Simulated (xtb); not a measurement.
# GFN2-xTB run of C3H8OSe (SMILES CC[Se](C)=O), part 2 of 2

xtb 6.7.1.

**3. The distorted shape at the same level**

coord

```
$coord angs
    -1.0339700     0.7906600     1.1174010  C
    -0.3375900     1.0633300    -0.1995690  C
     1.3425700     0.0338200    -0.4594590  Se
     0.4839800    -1.7176400    -0.7397690  C
     1.8052200     0.4559900    -1.9330490  O
    -1.8867700     1.4578200     1.2296410  H
    -0.2552400     0.9854000     2.0769100  H
    -1.3957200    -0.2336100     1.1689110  H
    -0.0238100     2.1081000    -0.2769190  H
    -0.9622900     0.8281300    -1.0656990  H
     1.2737500    -2.4171300    -1.0074790  H
    -0.2077200    -1.6106600    -1.5735190  H
    -0.0212600    -2.0489900     0.1608210  H
$end
```

Command:

```console
$ xtb --grad --gfn 2 -P 1 -- coord > coord.out 2> xtb.err
```

The program printed:

```text
* xtb version 6.7.1
   ID    Z sym.   atoms
    1    6 C      1, 2, 4
    2   34 Se     3
    3    8 O      5
    4    1 H      6-13

           -------------------------------------------------
          |                Calculation Setup                |
           -------------------------------------------------

          program call               : xtb --grad --gfn 2 -P 1 -- coord
          coordinate file            : coord
          omp threads                :                     1

           -------------------------------------------------
          |                 G F N 2 - x T B                 |
           -------------------------------------------------

      * Hamiltonian:
        H0-scaling (s, p, d)           1.850000    2.230000    2.230000
        zeta-weighting                 0.500000
      * Dispersion:
        s8                             2.700000
        a1                             0.520000
        a2                             5.000000
        s9                             5.000000
      * Repulsion:
        kExp                           1.500000    1.000000
        rExp                           1.000000
      * Coulomb:
        alpha                          2.000000
        third order                    shell-resolved
        anisotropic                    true
        a3                             3.000000
        a5                             4.000000
        cn-shift                       1.200000
        cn-exp                         4.000000
        max-rad                        5.000000

          ...................................................
          :                      SETUP                      :
          :.................................................:
          :  # basis functions                  34          :
          :  # atomic orbitals                  33          :
          :  # shells                           19          :
          :  # electrons                        32          :
          :  max. iterations                   250          :
          :  Hamiltonian                  GFN2-xTB          :
          :  restarted?                      false          :
          :  GBSA solvation                  false          :
          :  PC potential                    false          :
          :  electronic temp.          300.0000000     K    :
          :  accuracy                    1.0000000          :
          :  -> integral cutoff          0.2500000E+02      :
          :  -> integral neglect         0.1000000E-07      :
          :  -> SCF convergence          0.1000000E-05 Eh   :
          :  -> wf. convergence          0.1000000E-03 e    :
          :  Broyden damping             0.4000000          :
          :  net charge                          0          :
          :  unpaired electrons                  0          :
          ...................................................

 iter      E             dE          RMSdq      gap      omega  full diag
   1    -17.7939730 -0.177940E+02  0.498E+00    5.56       0.0  T
   2    -17.8442925 -0.503195E-01  0.452E+00    4.86       1.0  T
   3    -17.8492962 -0.500372E-02  0.250E+00    4.88       1.0  T
   4    -17.8504636 -0.116743E-02  0.645E-01    4.77       1.0  T
   5    -17.8506277 -0.164101E-03  0.302E-01    4.86       1.0  T
   6    -17.8507495 -0.121709E-03  0.122E-01    4.84       1.0  T
   7    -17.8507548 -0.532184E-05  0.974E-02    4.83       1.0  T
   8    -17.8507596 -0.478615E-05  0.421E-02    4.84       1.0  T
   9    -17.8507605 -0.892349E-06  0.748E-03    4.84       3.7  T
  10    -17.8507605 -0.307078E-08  0.414E-03    4.84       6.7  T
  11    -17.8507605 -0.296074E-07  0.153E-03    4.84      18.2  T
  12    -17.8507605 -0.459906E-08  0.652E-04    4.84      42.5  T
  13    -17.8507605 -0.708482E-09  0.292E-04    4.84      95.1  T

   *** convergence criteria satisfied after 13 iterations ***

         #    Occupation            Energy/Eh            Energy/eV
      -------------------------------------------------------------
         1        2.0000           -0.7627950             -20.7567
       ...           ...                  ...                  ...
        10        2.0000           -0.4992299             -13.5847
        11        2.0000           -0.4900038             -13.3337
        12        2.0000           -0.4723343             -12.8529
        13        2.0000           -0.4647060             -12.6453
        14        2.0000           -0.4598330             -12.5127
        15        2.0000           -0.4110665             -11.1857
        16        2.0000           -0.3931705             -10.6987 (HOMO)
        17                         -0.2152707              -5.8578 (LUMO)
        18                         -0.1555123              -4.2317
        19                         -0.0511278              -1.3913
        20                         -0.0320063              -0.8709
        21                          0.0705097               1.9187
       ...                                ...                  ...
        33                          0.8777906              23.8859
      -------------------------------------------------------------
                  HL-Gap            0.1778998 Eh            4.8409 eV
             Fermi-level           -0.3042206 Eh           -8.2783 eV

 SCC (total)                   0 d,  0 h,  0 min,  0.017 sec
 SCC setup                      ...        0 min,  0.000 sec (  0.983%)
 Dispersion                     ...        0 min,  0.000 sec (  0.834%)
 classical contributions        ...        0 min,  0.000 sec (  0.207%)
 integral evaluation            ...        0 min,  0.002 sec ( 14.145%)
 iterations                     ...        0 min,  0.009 sec ( 53.809%)
 molecular gradient             ...        0 min,  0.005 sec ( 28.490%)
 printout                       ...        0 min,  0.000 sec (  1.379%)

         :::::::::::::::::::::::::::::::::::::::::::::::::::::
         ::                     SUMMARY                     ::
         :::::::::::::::::::::::::::::::::::::::::::::::::::::
         :: total energy             -17.694539649477 Eh    ::
         :: gradient norm              0.080980970105 Eh/a0 ::
         :: HOMO-LUMO gap              4.840899400789 eV    ::
         ::.................................................::
         :: SCC energy               -17.850747184097 Eh    ::
         :: -> isotropic ES            0.037361042052 Eh    ::
         :: -> anisotropic ES          0.005282211785 Eh    ::
         :: -> anisotropic XC          0.007580641816 Eh    ::
         :: -> dispersion             -0.007732704907 Eh    ::
         :: repulsion energy           0.156207534620 Eh    ::
         :: add. restraining           0.000000000000 Eh    ::
         :: total charge               0.000000000000 e     ::
         :::::::::::::::::::::::::::::::::::::::::::::::::::::

           -------------------------------------------------
          |                Property Printout                |
           -------------------------------------------------

    * Orbital Energies and Occupations

         #    Occupation            Energy/Eh            Energy/eV
      -------------------------------------------------------------
         1        2.0000           -0.7627950             -20.7567
       ...           ...                  ...                  ...
         4        2.0000           -0.6089851             -16.5713
         5        2.0000           -0.5863443             -15.9552
         6        2.0000           -0.5329701             -14.5029
         7        2.0000           -0.5249587             -14.2849
         8        2.0000           -0.5136430             -13.9769
         9        2.0000           -0.5083045             -13.8317
        10        2.0000           -0.4992299             -13.5847
        11        2.0000           -0.4900038             -13.3337
        12        2.0000           -0.4723343             -12.8529
        13        2.0000           -0.4647060             -12.6453
        14        2.0000           -0.4598330             -12.5127
        15        2.0000           -0.4110665             -11.1857
        16        2.0000           -0.3931705             -10.6987 (HOMO)
        17                         -0.2152707              -5.8578 (LUMO)
        18                         -0.1555123              -4.2317
        19                         -0.0511278              -1.3913
        20                         -0.0320063              -0.8709
        21                          0.0705097               1.9187
        22                          0.0883239               2.4034
        23                          0.1199566               3.2642
        24                          0.1385266               3.7695
        25                          0.1532210               4.1694
        26                          0.1599900               4.3535
        27                          0.1804770               4.9110
       ...                                ...                  ...
        33                          0.8777906              23.8859
      -------------------------------------------------------------
                  HL-Gap            0.1778998 Eh            4.8409 eV
             Fermi-level           -0.3042206 Eh           -8.2783 eV

     #   Z          covCN         q      C6AA      α(0)
     1   6 C        3.685    -0.089    22.412     6.778
     2   6 C        3.786    -0.047    21.433     6.594
     3  34 Se       2.801     0.140   231.123    26.490
     4   6 C        3.739    -0.100    22.486     6.766
     5   8 O        0.855    -0.397    21.619     6.234
     6   1 H        0.925     0.053     2.282     2.362
     7   1 H        0.841     0.026     2.663     2.558
     8   1 H        0.925     0.048     2.349     2.397
     9   1 H        0.924     0.069     2.093     2.262
    10   1 H        0.924     0.070     2.082     2.257
    11   1 H        0.925     0.079     1.985     2.203
    12   1 H        0.925     0.083     1.950     2.184
    13   1 H        0.925     0.064     2.153     2.295

 Mol. C6AA /au·bohr⁶  :       2078.716771
 Mol. C8AA /au·bohr⁸  :      70177.325710
 Mol. α(0) /au        :         71.380109

Wiberg/Mayer (AO) data.
largest (>0.10) Wiberg bond orders for each atom

 ---------------------------------------------------------------------------
     #   Z sym  total        # sym  WBO       # sym  WBO       # sym  WBO
 ---------------------------------------------------------------------------
     1   6 C    3.994 --     2 C    1.028     8 H    0.984     7 H    0.979
                             6 H    0.979
     2   6 C    3.989 --     1 C    1.028     3 Se   0.970     9 H    0.948
                            10 H    0.944
     3  34 Se   4.079 --     5 O    1.922     4 C    1.011     2 C    0.970
     4   6 C    3.990 --     3 Se   1.011    13 H    0.969    11 H    0.955
                            12 H    0.952
     5   8 O    2.112 --     3 Se   1.922
     6   1 H    0.997 --     1 C    0.979
     7   1 H    0.999 --     1 C    0.979
     8   1 H    0.998 --     1 C    0.984
     9   1 H    0.995 --     2 C    0.948
    10   1 H    0.995 --     2 C    0.944
    11   1 H    0.994 --     4 C    0.955
    12   1 H    0.993 --     4 C    0.952
    13   1 H    0.996 --     4 C    0.969
 ---------------------------------------------------------------------------

Topologies differ in total number of bonds
Writing topology from bond orders to xtbtopo.mol

molecular dipole:
                 x           y           z       tot (Debye)
 q only:       -1.190      -0.539       1.074
   full:       -1.501      -0.649       1.290       5.294
molecular quadrupole (traceless):
                xx          xy          yy          xz          yz          zz
 q only:       -2.392      -2.992       6.414       6.516       3.045      -4.022
  q+dip:       -3.451      -3.658       8.044       9.205       3.763      -4.593
   full:       -3.172      -3.821       8.609       8.775       4.001      -5.437

           -------------------------------------------------
          | TOTAL ENERGY              -17.694539649477 Eh   |
          | GRADIENT NORM               0.080980970105 Eh/α |
          | HOMO-LUMO GAP               4.840899400789 eV   |
           -------------------------------------------------

------------------------------------------------------------------------
------------------------------------------------------------------------
 total:
 * wall-time:     0 d,  0 h,  0 min,  0.038 sec
 *  cpu-time:     0 d,  0 h,  0 min,  0.038 sec
 * ratio c/w:     0.999 speedup
 SCF:
 * wall-time:     0 d,  0 h,  0 min,  0.017 sec
 *  cpu-time:     0 d,  0 h,  0 min,  0.017 sec
 * ratio c/w:     1.000 speedup
```

Standard error:

```text
normal termination of xtb
```

It took 0.092 s on 1 thread of Intel Xeon Platinum 8375C at 2.90GHz (Ice Lake), shared host.

**4. What came out**

This closing draws on all 2 parts.

At GFN2-xTB:

| quantity | value |
| --- | --- |
| first shape: total energy | -17.70590 Eh |
| first shape: dipole moment | 5.30 D |
| first shape: HOMO energy | -10.69 eV |
| first shape: LUMO energy | -5.83 eV |
| first shape: HOMO–LUMO gap | 4.86 eV |
| first shape: dispersion energy | -20.27 kJ/mol |
| first shape: largest force on an atom | 0.009 eV/Å |
| first shape: mean polarisability (D4 model) | 71.2 bohr³ |
| distorted shape: total energy | -17.69454 Eh |
| distorted shape: dipole moment | 5.29 D |
| distorted shape: HOMO energy | -10.70 eV |
| distorted shape: LUMO energy | -5.86 eV |
| distorted shape: HOMO–LUMO gap | 4.84 eV |
| distorted shape: dispersion energy | -20.30 kJ/mol |
| distorted shape: largest force on an atom | 3.228 eV/Å |
| distorted shape: mean polarisability (D4 model) | 71.4 bohr³ |
| energy change with the C1–H7 bond stretched from 1.088 to 1.251 Å | 0.309 eV |

What this shows: With the C1–H7 bond stretched from 1.088 to 1.251 Å the energy rises by 0.31 eV (7.1 kcal/mol).
